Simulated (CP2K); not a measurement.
# AlSiNH6O (SMILES O[SiH2][NH][AlH2]) at AM1, part 2 of 2

CP2K 2026.2. Earlier steps stand in the parts before.

## Step 3: The triplet at the same level

The input, molecule.inp:

```
&FORCE_EVAL
  METHOD Quickstep
  &DFT
    CHARGE 0
    MULTIPLICITY 3
    UKS T
    # Quickstep
    &QS
      METHOD AM1
      EPS_DEFAULT 1.0E-10
      &SE
        &COULOMB
          CUTOFF [angstrom] 50
          RC_RANGE [angstrom] 0
        &END COULOMB
        &EXCHANGE
          CUTOFF [angstrom] 50
          RC_RANGE [angstrom] 0
        &END EXCHANGE
      &END SE
    &END QS
    &POISSON
      PERIODIC NONE
      POISSON_SOLVER ANALYTIC
    &END POISSON
    &SCF
      SCF_GUESS ATOMIC
      EPS_SCF 1.0E-07
      MAX_SCF 40
      &OT ON
        MINIMIZER CG
        PRECONDITIONER FULL_SINGLE_INVERSE
      &END OT
      &OUTER_SCF
        EPS_SCF 1.0E-07
        MAX_SCF 10
      &END OUTER_SCF
    &END SCF
    &PRINT
      &MOMENTS
        PERIODIC F
        REFERENCE COM
        MAX_MOMENT 1
      &END MOMENTS
      &MO_CUBES
        NLUMO 3
        NHOMO -1
        WRITE_CUBE F
      &END MO_CUBES
      &HIRSHFELD OFF
      &END HIRSHFELD
    &END PRINT
  &END DFT
  # structure
  &SUBSYS
    &CELL
      ABC [angstrom] 16.8 14.7 16.7
      PERIODIC NONE
    &END CELL
    &COORD
      O     -1.817400    -0.693800    -1.056500
      Si    -0.576600     0.373900    -0.851600
      N      0.693300    -0.382300     0.009600
      Al     1.233300    -0.094800     1.686300
      H     -2.399800    -0.547900    -1.803100
      H     -1.000200     1.543800    -0.039500
      H     -0.142800     0.831300    -2.203200
      H      1.159400    -1.127800    -0.493000
      H      0.508400     1.030600     2.525200
      H      2.425400    -0.984200     2.228700
    &END COORD
    &TOPOLOGY
      &CENTER_COORDINATES
      &END CENTER_COORDINATES
    &END TOPOLOGY
  &END SUBSYS
&END FORCE_EVAL

&GLOBAL
  PROJECT molecule
  RUN_TYPE ENERGY
  PRINT_LEVEL MEDIUM
&END GLOBAL
```

The run is started by

```
$ OMP_NUM_THREADS=1 cp2k.psmp -i molecule.inp > molecule.out 2>&1
```

Standard output:

```text
CP2K| version string:                                       CP2K version 2026.2
 CP2K| Input file name                                              molecule.inp

 GLOBAL| Basis set file name                                           BASIS_SET
 GLOBAL| Potential file name                                           POTENTIAL
 GLOBAL| Coordinate file name                                      __STD_INPUT__
 GLOBAL| Method name                                                        CP2K
 GLOBAL| Project name                                                   molecule
 GLOBAL| Run type                                                         ENERGY
 GLOBAL| FFT library                                                       FFTW3
 GLOBAL| Diagonalization library                                       ScaLAPACK
 GLOBAL| Global print level                                               MEDIUM
 GLOBAL| Total number of message passing processes                             1
 GLOBAL| Number of threads for this process                                    1
 GLOBAL| CPU model name                                                  UNKNOWN

 CELL| Volume [angstrom^3]:                                          4124.232000
 CELL| Vector a [angstrom]:      16.800     0.000     0.000   |a| =    16.800000
 CELL| Vector b [angstrom]:       0.000    14.700     0.000   |b| =    14.700000
 CELL| Vector c [angstrom]:       0.000     0.000    16.700   |c| =    16.700000
 CELL| Angle (b,c), alpha [degree]:                                    90.000000
 CELL| Angle (a,c), beta  [degree]:                                    90.000000
 CELL| Angle (a,b), gamma [degree]:                                    90.000000
 CELL| Numerically orthorhombic:                                             YES
 CELL| Periodicity                                                          NONE

 GENERATE|  Preliminary Number of Bonds generated:                             0
 GENERATE|  Achieved consistency in connectivity generation.

                                   2008 - 2015

 SEMIEMPIRICAL|                             Coulomb Integral cutoff/taper values
 SEMIEMPIRICAL| Cutoff [a.u.]                                             94.486
 SEMIEMPIRICAL| Taper  [a.u.]                                             94.486
 SEMIEMPIRICAL| Range  [a.u.]                                              0.000

 SEMIEMPIRICAL|                            Exchange Integral cutoff/taper values
 SEMIEMPIRICAL| Cutoff [a.u.]                                             94.486
 SEMIEMPIRICAL| Taper  [a.u.]                                             94.486
 SEMIEMPIRICAL| Range  [a.u.]                                              0.000

 ATOMIC KIND INFORMATION

  1. Atomic kind: O                                     Number of atoms:       1

     Orbital Basis Set                                             Oxygen_STO-6G

       Number of orbital shell sets:                                           2
       Number of orbital shells:                                               2
       Number of primitive Cartesian functions:                               12
       Number of Cartesian basis functions:                                    4
       Number of spherical basis functions:                                    4
       Norm type:                                                              2

     AE Potential information for                                         Oxygen
       Gaussian exponent of the core charge distribution:               3.753049
       Electronic configuration (s p d ...):                       2   4   0   0

  2. Atomic kind: Si                                    Number of atoms:       1

     Orbital Basis Set                                            Silicon_STO-6G

       Number of orbital shell sets:                                           2
       Number of orbital shells:                                               2
       Number of primitive Cartesian functions:                               12
       Number of Cartesian basis functions:                                    4
       Number of spherical basis functions:                                    4
       Norm type:                                                              2

     AE Potential information for                                        Silicon
       Gaussian exponent of the core charge distribution:               1.623245
       Electronic configuration (s p d ...):                       2   2   0   0

  3. Atomic kind: N                                     Number of atoms:       1

     Orbital Basis Set                                           Nitrogen_STO-6G

       Number of orbital shell sets:                                           2
       Number of orbital shells:                                               2
       Number of primitive Cartesian functions:                               12
       Number of Cartesian basis functions:                                    4
       Number of spherical basis functions:                                    4
       Norm type:                                                              2

     AE Potential information for                                       Nitrogen
       Gaussian exponent of the core charge distribution:               3.555556
       Electronic configuration (s p d ...):                       2   3   0   0

  4. Atomic kind: Al                                    Number of atoms:       1

     Orbital Basis Set                                          Aluminium_STO-6G

       Number of orbital shell sets:                                           2
       Number of orbital shells:                                               2
       Number of primitive Cartesian functions:                               12
       Number of Cartesian basis functions:                                    4
       Number of spherical basis functions:                                    4
       Norm type:                                                              2

     AE Potential information for                                      Aluminium
       Gaussian exponent of the core charge distribution:               1.436369
       Electronic configuration (s p d ...):                       2   1   0   0

  5. Atomic kind: H                                     Number of atoms:       6

     Orbital Basis Set                                           Hydrogen_STO-6G

       Number of orbital shell sets:                                           1
       Number of orbital shells:                                               1
       Number of primitive Cartesian functions:                                6
       Number of Cartesian basis functions:                                    1
       Number of spherical basis functions:                                    1
       Norm type:                                                              2

     AE Potential information for                                       Hydrogen
       Gaussian exponent of the core charge distribution:              12.500000
       Electronic configuration (s p d ...):                       1   0   0   0

 MOLECULE KIND INFORMATION

 All atoms are their own molecule, skipping detailed information

 TOTAL NUMBERS AND MAXIMUM NUMBERS

  Total number of            - Atomic kinds:                                   5
                             - Atoms:                                         10
                             - Shell sets:                                    14
                             - Shells:                                        14
                             - Primitive Cartesian functions:                 84
                             - Cartesian basis functions:                     22
                             - Spherical basis functions:                     22

  Maximum angular momentum of the orbital basis functions:                     1

 MODULE QUICKSTEP: ATOMIC COORDINATES IN ANGSTROM

   Atom Kind Element         X             Y             Z       Z(eff)     Mass
      1    1 O     8      6.569800      6.448200      7.132500   6.0000  15.9994
      2    2 Si   14      7.810600      7.515900      7.337400   4.0000  28.0855
      3    3 N     7      9.080500      6.759700      8.198600   5.0000  14.0067
[... 6 lines of this table left out ...]
     10    5 H     1     10.812600      6.157800     10.417700   1.0000   1.0079

 SCF PARAMETERS         Density guess:                                    ATOMIC
                        --------------------------------------------------------
                        max_scf:                                              40
                        max_scf_history:                                       0
                        max_diis:                                              4
                        --------------------------------------------------------
                        eps_scf:                                        1.00E-07
                        eps_scf_history:                                0.00E+00
                        eps_diis:                                       0.00E+00
                        eps_eigval:                                     1.00E-05
                        --------------------------------------------------------
                        level_shift [a.u.]:                             0.000000
                        --------------------------------------------------------
                        Outer loop SCF in use
                        No variables optimised in outer loop
                        eps_scf                                         1.00E-07
                        max_scf                                               10
                        No outer loop optimization
                        step_size                                       5.00E-01

 PW_GRID| Information for grid number                                          1
 PW_GRID| Cutoff [a.u.]                                                      1.0
 PW_GRID| spherical cutoff:                                                   NO
 PW_GRID|   Bounds   1             -7       7                Points:          15
 PW_GRID|   Bounds   2             -7       7                Points:          15
 PW_GRID|   Bounds   3             -7       7                Points:          15
 PW_GRID| Volume element (a.u.^3)   8.246         Volume (a.u.^3)     27831.6974
 PW_GRID| Grid span                                                    FULLSPACE

 POISSON| Solver                                                        ANALYTIC
 POISSON| Periodicity                                                       NONE

 Extrapolation method: initial_guess

 Spin 1

 Number of electrons:                                                         13
 Number of occupied orbitals:                                                 13
 Number of molecular orbitals:                                                13

 Spin 2

 Number of electrons:                                                         11
 Number of occupied orbitals:                                                 11
 Number of molecular orbitals:                                                11

 Number of orbital functions:                                                 22
 Number of independent orbital functions:                                     22

 SCF WAVEFUNCTION OPTIMIZATION

  ----------------------------------- OT ---------------------------------------
  Minimizer      : CG                  : conjugate gradient
  Preconditioner : FULL_SINGLE_INVERSE : inversion of
                                         H + eS - 2*(Sc)(c^T*H*c+const)(Sc)^T
  Precond_solver : DEFAULT
  Line search    : 2PNT                : 2 energies, one gradient
  stepsize       :    0.08000000                  energy_gap     :    0.08000000
  eps_taylor     :   0.10000E-15                  max_taylor     :             4
  ----------------------------------- OT ---------------------------------------

  Step     Update method      Time    Convergence         Total energy    Change
  ------------------------------------------------------------------------------
     1 OT CG       0.80E-01    0.0     0.17153157       -22.9020687882 -2.29E+01
     - OT LS       0.18E+00    0.0                      -23.8639157278
     2 OT CG       0.18E+00    0.0     0.11922970       -24.0589084978 -1.16E+00
[... 75 lines of this table left out ...]
    40 OT CG       0.35E+00    0.0     0.00120965       -27.2354392276 -1.47E-04

  Leaving inner SCF loop after reaching    40 steps.

  Core-core repulsion energy [eV]:                           1311.88895615144634
  Core Hamiltonian energy [eV]:                             -1194.01387597633379
  Two-electron integral energy [eV]:                        -1717.97814299618517
  Electronic energy [eV]:                                   -2053.00294747442649

  Total energy [eV]:                                         -741.11399132298016

  Atomic reference energy [eV]:                               741.49463341000705
  Heat of formation [kcal/mol]:                                 8.77781575018311

  outer SCF iter =    1 RMS gradient =   0.12E-02 energy =        -27.2354392276

  ----------------------------------- OT ---------------------------------------
  Minimizer      : CG                  : conjugate gradient
  Preconditioner : FULL_SINGLE_INVERSE : inversion of
                                         H + eS - 2*(Sc)(c^T*H*c+const)(Sc)^T
  Precond_solver : DEFAULT
  Line search    : 2PNT                : 2 energies, one gradient
  stepsize       :    0.08000000                  energy_gap     :    0.08000000
  eps_taylor     :   0.10000E-15                  max_taylor     :             4
  ----------------------------------- OT ---------------------------------------

  Step     Update method      Time    Convergence         Total energy    Change
  ------------------------------------------------------------------------------
     1 OT CG       0.80E-01    0.0     0.00213096       -27.2355674084 -1.28E-04
     - OT LS       0.32E+00    0.0                      -27.2357438111
     2 OT CG       0.32E+00    0.0     0.00119071       -27.2360880954 -5.21E-04
[... 41 lines of this table left out ...]
    23 OT CG       0.45E+00    0.0     0.00000007       -27.2364403627 -1.71E-12

  *** SCF run converged in    23 steps ***

  Core-core repulsion energy [eV]:                           1311.88895615144634
  Core Hamiltonian energy [eV]:                             -1194.11441929662783
  Two-electron integral energy [eV]:                        -1717.83154090241578
  Electronic energy [eV]:                                   -2053.03018974783572

  Total energy [eV]:                                         -741.14123359638950

  Atomic reference energy [eV]:                               741.49463341000705
  Heat of formation [kcal/mol]:                                 8.14959395140302

  outer SCF iter =    2 RMS gradient =   0.74E-07 energy =        -27.2364403627
  outer SCF loop converged in   2 iterations or  124 steps

 POPULATION ANALYSIS

 # Atom  Element  Kind  Atomic population (alpha,beta)   Net charge  Spin moment
      1     O        1           3.362320     3.217337    -0.579656     0.144983
      2     Si       2           1.952465     1.082857     0.964678     0.869607
      3     N        3           2.815812     2.832608    -0.648420    -0.016795
[... 6 lines of this table left out ...]
     10     H        5           0.526878     0.527662    -0.054540    -0.000784
 # Total charge and spin        13.000000    11.000000     0.000000

 SE_DIPOLE| Dipole type                                             non-periodic
 SE_DIPOLE| Moment [a.u.]           0.11561647      -0.01698330       0.66349702
 SE_DIPOLE| Moment [Debye]          0.29386773      -0.04316724       1.68644104
 SE_DIPOLE| Derivative [a.u.]       0.00000000       0.00000000       0.00000000

 *** WARNING in qs_scf_post_se.F:140 :: Printing of MO cube files not ***
 *** implemented for Semi-Empirical method.                           ***

 ENERGY| Total FORCE_EVAL ( QS ) energy [hartree]            -27.236440362727798

 MEMORY| Estimated peak process memory [MiB]                                 139

 -------------------------------------------------------------------------------
 ----                             MULTIGRID INFO                            ----
 -------------------------------------------------------------------------------
 total grid count     :          2970              cutoff [a.u.]            1.00

 -------------------------------------------------------------------------------
 -                                                                             -
 -                                T I M I N G                                  -
 -                                                                             -
 -------------------------------------------------------------------------------
 SUBROUTINE                       CALLS  ASD         SELF TIME        TOTAL TIME
                                MAXIMUM       AVERAGE  MAXIMUM  AVERAGE  MAXIMUM
 CP2K                                 1  1.0    0.002    0.002    0.941    0.941
 qs_energies                          1  2.0    0.000    0.000    0.935    0.935
 scf_env_do_scf                       1  3.0    0.000    0.000    0.932    0.932
 scf_env_do_scf_inner_loop          124  4.0    0.005    0.005    0.916    0.916
 qs_scf_new_mos                     124  5.0    0.000    0.000    0.823    0.823
 qs_scf_loop_do_ot                  124  6.0    0.001    0.001    0.823    0.823
 ot_scf_mini                        124  7.0    0.001    0.001    0.765    0.765
 dbcsr_multiply_generic            3458 10.0    0.045    0.045    0.704    0.704
 ot_mini                            124  8.0    0.000    0.000    0.399    0.399
 qs_ot_get_derivative               126  9.0    0.000    0.000    0.359    0.359
 make_m2s                          6916 11.0    0.022    0.022    0.303    0.303
 qs_ot_get_p                        252  8.0    0.001    0.001    0.262    0.262
 multiply_cannon                   3458 11.0    0.111    0.111    0.187    0.187
 qs_ot_get_derivative_diag           78 10.0    0.001    0.001    0.165    0.165
 make_images                       6916 12.0    0.058    0.058    0.162    0.162
 -------------------------------------------------------------------------------

 -------------------------------------------------------------------------------
```

Run time: 1.1 s. Hardware: 1 thread of Arm Neoverse V2, shared host.

## Step 4: What came out

What follows sums up all 2 parts.

At AM1:

| quantity | value |
| --- | --- |
| singlet: total energy | -27.39183 Eh |
| singlet: dipole moment | 1.80 D |
| singlet: HOMO energy | -10.40 eV |
| singlet: heat of formation | -89.4 kcal/mol |
| triplet: total energy | -27.23644 Eh |
| triplet: dipole moment | 1.71 D |
| triplet: heat of formation | 8.1 kcal/mol |
| vertical energy of the triplet above the singlet | 4.228 eV |

What this shows: At this shape the triplet lies 4.23 eV (408 kJ/mol) above the singlet.
